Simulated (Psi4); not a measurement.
# C16H21B (SMILES C=C(C)[C@]12C[C@](B3/C=C\C=C/[C@H](C)/C=C\3)(C1)C2) at TPSS/def2-SVP (density fitting, sweep point 4)

Aim: the vertical ionisation energy of C16H21B at TPSS/def2-SVP (density fitting, sweep point 4), from 2 runs. 

The results are computed with Psi4 1.11.

4 further runs of the same task are left out: 4 set aside as unsound or not needed.

### Step 1. The molecule

The species is C16H21B (38 atoms), meant as a singlet with charge 0. As SMILES, `C=C(C)[C@]12C[C@](B3/C=C\C=C/[C@H](C)/C=C\3)(C1)C2`. The shape is that of a GFN2-xTB optimisation. This is one conformer, not always the lowest.

Some bond lengths: C1–C2 1.325 Å, C2–C3 1.499 Å, C2–C4 1.482 Å, C4–C5 1.536 Å, C5–C6 1.559 Å, C6–B7 1.573 Å, B7–C8 1.543 Å, C8–C9 1.352 Å, C9–C10 1.440 Å, C10–C11 1.337 Å, C11–C12 1.495 Å, C12–C13 1.524 Å, C12–C14 1.500 Å, B7–C15 1.544 Å, C14–C15 1.337 Å, C4–C16 1.541 Å. Some angles: C1–C2–C3 123.2°, C1–C2–C4 121.7°, C3–C2–C4 115.2°, C2–C4–C5 127.8°, C2–C4–C16 127.1°, C2–C4–C17 127.0°, C5–C4–C16 87.1°, C5–C4–C17 87.2°, C16–C4–C17 87.0°, C4–C5–C6 75.2°.

### Step 2. The energy at TPSS/def2-SVP (density fitting, sweep point 4)

c16h21b.dat

```
memory 3300 mb

molecule {
  0 1
  C     -4.711680     1.110210     1.119660
  C     -4.180470     0.389820     0.143100
  C     -4.995290    -0.249510    -0.940570
  C     -2.719050     0.162210     0.050360
  C     -1.630680     0.626130     1.029550
  C     -0.860240    -0.137100    -0.089750
  B      0.698870    -0.344350    -0.130220
  C      1.245310    -1.484830     0.753850
  C      2.401020    -2.184720     0.694590
  C      3.594160    -1.921060    -0.066810
  C      4.170890    -0.733200    -0.278750
  C      3.630040     0.569390     0.217500
  C      4.729670     1.578290     0.526610
  C      2.759740     0.988800    -0.930020
  C      1.497920     0.574320    -1.079440
  C     -1.991250    -1.195880     0.006480
  C     -1.779530     0.610900    -1.087770
  H     -4.102390     1.557220     1.886520
  H     -5.773080     1.280820     1.189730
  H     -4.672850     0.115380    -1.915180
  H     -4.853520    -1.329820    -0.925940
  H     -6.052490    -0.031260    -0.814410
  H     -1.445360     1.696720     1.093350
  H     -1.628950     0.170760     2.018030
  H      0.515210    -1.912810     1.437540
  H      2.463750    -3.109960     1.264280
  H      4.112270    -2.807350    -0.416610
  H      5.087440    -0.679860    -0.851590
  H      3.010890     0.393770     1.101200
  H      5.346850     1.757990    -0.351910
  H      5.368280     1.208960     1.326180
  H      4.294420     2.524070     0.841760
  H      3.238190     1.626750    -1.664690
  H      0.965410     0.965110    -1.941130
  H     -2.036670    -1.797320     0.912650
  H     -2.145300    -1.814100    -0.876340
  H     -1.627850     1.683810    -1.192120
  H     -1.923730     0.141670    -2.059690
  units angstrom
  symmetry c1
}

set basis def2-SVP
set reference rks
set puream true
set scf_type df
set dft_radial_points 50
set dft_spherical_points 194

energy('tpss')
```

Run with:

```
$ psi4 -i c16h21b.dat -o c16h21b.out -n 1
```

c16h21b.out:

```text
[...]
  Running in c1 symmetry.
[...]
  Nuclear repulsion = 1113.297487100285707
[...]
  Multiplicity = 1
[...]
  Nalpha       = 61
  Nbeta        = 61
[...]
    Number of basis functions: 343
[...]
   @DF-RKS iter   1:  -645.22805465656927    9.56559e-01   4.63920e-03 ADIIS/DIIS
[...]
   @DF-RKS iter  11:  -646.73031011939179   -1.45843e-07   5.64584e-07 DIIS
[...]
    Orbital Energies [Eh]
    ---------------------
    Doubly Occupied:
       1A    -10.014013     2A    -10.013709     3A    -10.011821
       4A    -10.009814     5A    -10.004873     6A    -10.003791
       7A     -9.999432     8A     -9.993680     9A     -9.991385
      10A     -9.990205    11A     -9.989451    12A     -9.988869
      13A     -9.982215    14A     -9.978382    15A     -9.976425
      16A     -9.971200    17A     -6.565042    18A     -0.844824
      19A     -0.778019    20A     -0.726327    21A     -0.723002
      22A     -0.682301    23A     -0.659001    24A     -0.624598
      25A     -0.602810    26A     -0.598684    27A     -0.587406
      28A     -0.576070    29A     -0.548572    30A     -0.511273
      31A     -0.486646    32A     -0.481928    33A     -0.472226
      34A     -0.438535    35A     -0.429349    36A     -0.412932
[...]
  @DF-RKS Final Energy:  -646.73031011939179
   => Energetics <=
    Nuclear Repulsion Energy =           1113.2974871002857071
    One-Electron Energy =               -3080.9830326888727541
    Two-Electron Energy =                1419.9128051318557482
    DFT Exchange-Correlation Energy =     -98.9575696626604895
    Empirical Dispersion Energy =           0.0000000000000000
    VV10 Nonlocal Energy =                  0.0000000000000000
    Total Energy =                       -646.7303101193917882
[...]
 Multipole Moments:
 ------------------------------------------------------------------------------------
     Multipole            Electronic (a.u.)      Nuclear  (a.u.)        Total (a.u.)
 ------------------------------------------------------------------------------------
 L = 1.  Multiply by 2.5417464519 to convert [e a0] to [Debye]
 Dipole X            :          4.8593486           -4.0598369            0.7995116
 Dipole Y            :         -3.4630199            3.3448350           -0.1181849
 Dipole Z            :         -0.3457452            0.2277919           -0.1179533
 Magnitude           :                                                    0.8167616
[...]
```

Run time: 74 s. Hardware: 1 thread of Intel Xeon 6975P-C (Granite Rapids), shared host; peak memory 2.8 GiB.

### Step 3. The doublet cation

c16h21b.inp

```
memory 3300 mb

molecule molecule1 {
  1 2
  C     -4.711680     1.110210     1.119660
  C     -4.180470     0.389820     0.143100
  C     -4.995290    -0.249510    -0.940570
  C     -2.719050     0.162210     0.050360
  C     -1.630680     0.626130     1.029550
  C     -0.860240    -0.137100    -0.089750
  B      0.698870    -0.344350    -0.130220
  C      1.245310    -1.484830     0.753850
  C      2.401020    -2.184720     0.694590
  C      3.594160    -1.921060    -0.066810
  C      4.170890    -0.733200    -0.278750
  C      3.630040     0.569390     0.217500
  C      4.729670     1.578290     0.526610
  C      2.759740     0.988800    -0.930020
  C      1.497920     0.574320    -1.079440
  C     -1.991250    -1.195880     0.006480
  C     -1.779530     0.610900    -1.087770
  H     -4.102390     1.557220     1.886520
  H     -5.773080     1.280820     1.189730
  H     -4.672850     0.115380    -1.915180
  H     -4.853520    -1.329820    -0.925940
  H     -6.052490    -0.031260    -0.814410
  H     -1.445360     1.696720     1.093350
  H     -1.628950     0.170760     2.018030
  H      0.515210    -1.912810     1.437540
  H      2.463750    -3.109960     1.264280
  H      4.112270    -2.807350    -0.416610
  H      5.087440    -0.679860    -0.851590
  H      3.010890     0.393770     1.101200
  H      5.346850     1.757990    -0.351910
  H      5.368280     1.208960     1.326180
  H      4.294420     2.524070     0.841760
  H      3.238190     1.626750    -1.664690
  H      0.965410     0.965110    -1.941130
  H     -2.036670    -1.797320     0.912650
  H     -2.145300    -1.814100    -0.876340
  H     -1.627850     1.683810    -1.192120
  H     -1.923730     0.141670    -2.059690
  symmetry c1
}

set {
  basis                def2-SVP
  reference            uks
  puream               true
  scf_type             df
  dft_radial_points    50
  dft_spherical_points 194
  maxiter              100
}

e, wfn = energy("tpss", return_wfn=True)
```

Run with:

```
$ psi4 c16h21b.inp c16h21b.out -n 1
```

c16h21b.out:

```text
[...]
  Running in c1 symmetry.
[...]
  Nuclear repulsion = 1113.297487100285707
[...]
  Multiplicity = 2
[...]
  Nalpha       = 61
  Nbeta        = 60
[...]
    Number of basis functions: 343
[...]
   @DF-UKS iter   1:  -645.11883035575875    1.06578e+00   4.35617e-03 ADIIS/DIIS
[...]
   @DF-UKS iter  25:  -646.44963494193860   -4.08676e-07   7.62119e-07 DIIS
[...]
   @S^2 Observed:                7.545834951E-01
[...]
    Orbital Energies [Eh]
    ---------------------
    Alpha Occupied:
       1A    -10.169019     2A    -10.158476     3A    -10.158121
       4A    -10.156266     5A    -10.153496     6A    -10.149316
       7A    -10.145178     8A    -10.144765     9A    -10.136249
      10A    -10.131860    11A    -10.129134    12A    -10.126586
      13A    -10.124123    14A    -10.120378    15A    -10.119904
      16A    -10.110934    17A     -6.716758    18A     -0.987378
      19A     -0.923303    20A     -0.879348    21A     -0.870572
      22A     -0.829669    23A     -0.794848    24A     -0.768690
      25A     -0.741238    26A     -0.735167    27A     -0.726024
      28A     -0.717939    29A     -0.692020    30A     -0.650881
      31A     -0.629676    32A     -0.616167    33A     -0.614767
      34A     -0.582289    35A     -0.573398    36A     -0.555333
[...]
  @DF-UKS Final Energy:  -646.44963494193860
   => Energetics <=
    Nuclear Repulsion Energy =           1113.2974871002857071
    One-Electron Energy =               -3063.7944770181311469
    Two-Electron Energy =                1402.7056048767121865
    DFT Exchange-Correlation Energy =     -98.6582499008053730
    Empirical Dispersion Energy =           0.0000000000000000
    VV10 Nonlocal Energy =                  0.0000000000000000
    Total Energy =                       -646.4496349419385979
[...]
 Multipole Moments:
 ------------------------------------------------------------------------------------
     Multipole            Electronic (a.u.)      Nuclear  (a.u.)        Total (a.u.)
 ------------------------------------------------------------------------------------
 L = 1.  Multiply by 2.5417464519 to convert [e a0] to [Debye]
 Dipole X            :          4.1307666           -4.0598369            0.0709297
 Dipole Y            :         -3.5693435            3.3448350           -0.2245085
 Dipole Z            :         -0.1930530            0.2277919            0.0347389
 Magnitude           :                                                    0.2379955
[...]
```

Run time: 4.1 min. Hardware: 1 thread of Intel Xeon 6975P-C (Granite Rapids), shared host; peak memory 2.8 GiB.

### Step 4. What came out

Level: TPSS/def2-SVP (density fitting, sweep point 4).

| quantity | value |
| --- | --- |
| singlet C16H21B: total energy | -646.73031 Eh |
| singlet C16H21B: dipole moment | 2.08 D |
| singlet C16H21B: HOMO energy | -5.70 eV |
| singlet C16H21B: LUMO energy | -2.28 eV |
| singlet C16H21B: HOMO–LUMO gap | 3.42 eV |
| doublet cation: total energy | -646.44963 Eh |
| doublet cation: HOMO energy (highest over α and β) | -9.62 eV |
| doublet cation: LUMO energy (lowest over α and β) | -9.55 eV |
| doublet cation: ⟨S²⟩ | 0.755 |
| vertical ionisation energy (to the doublet cation) | 7.638 eV |

In words: The vertical ionisation energy comes to 7.64 eV (176 kcal/mol). The negative HOMO energy of the first species, 5.70 eV, lies 1.94 eV below that difference.
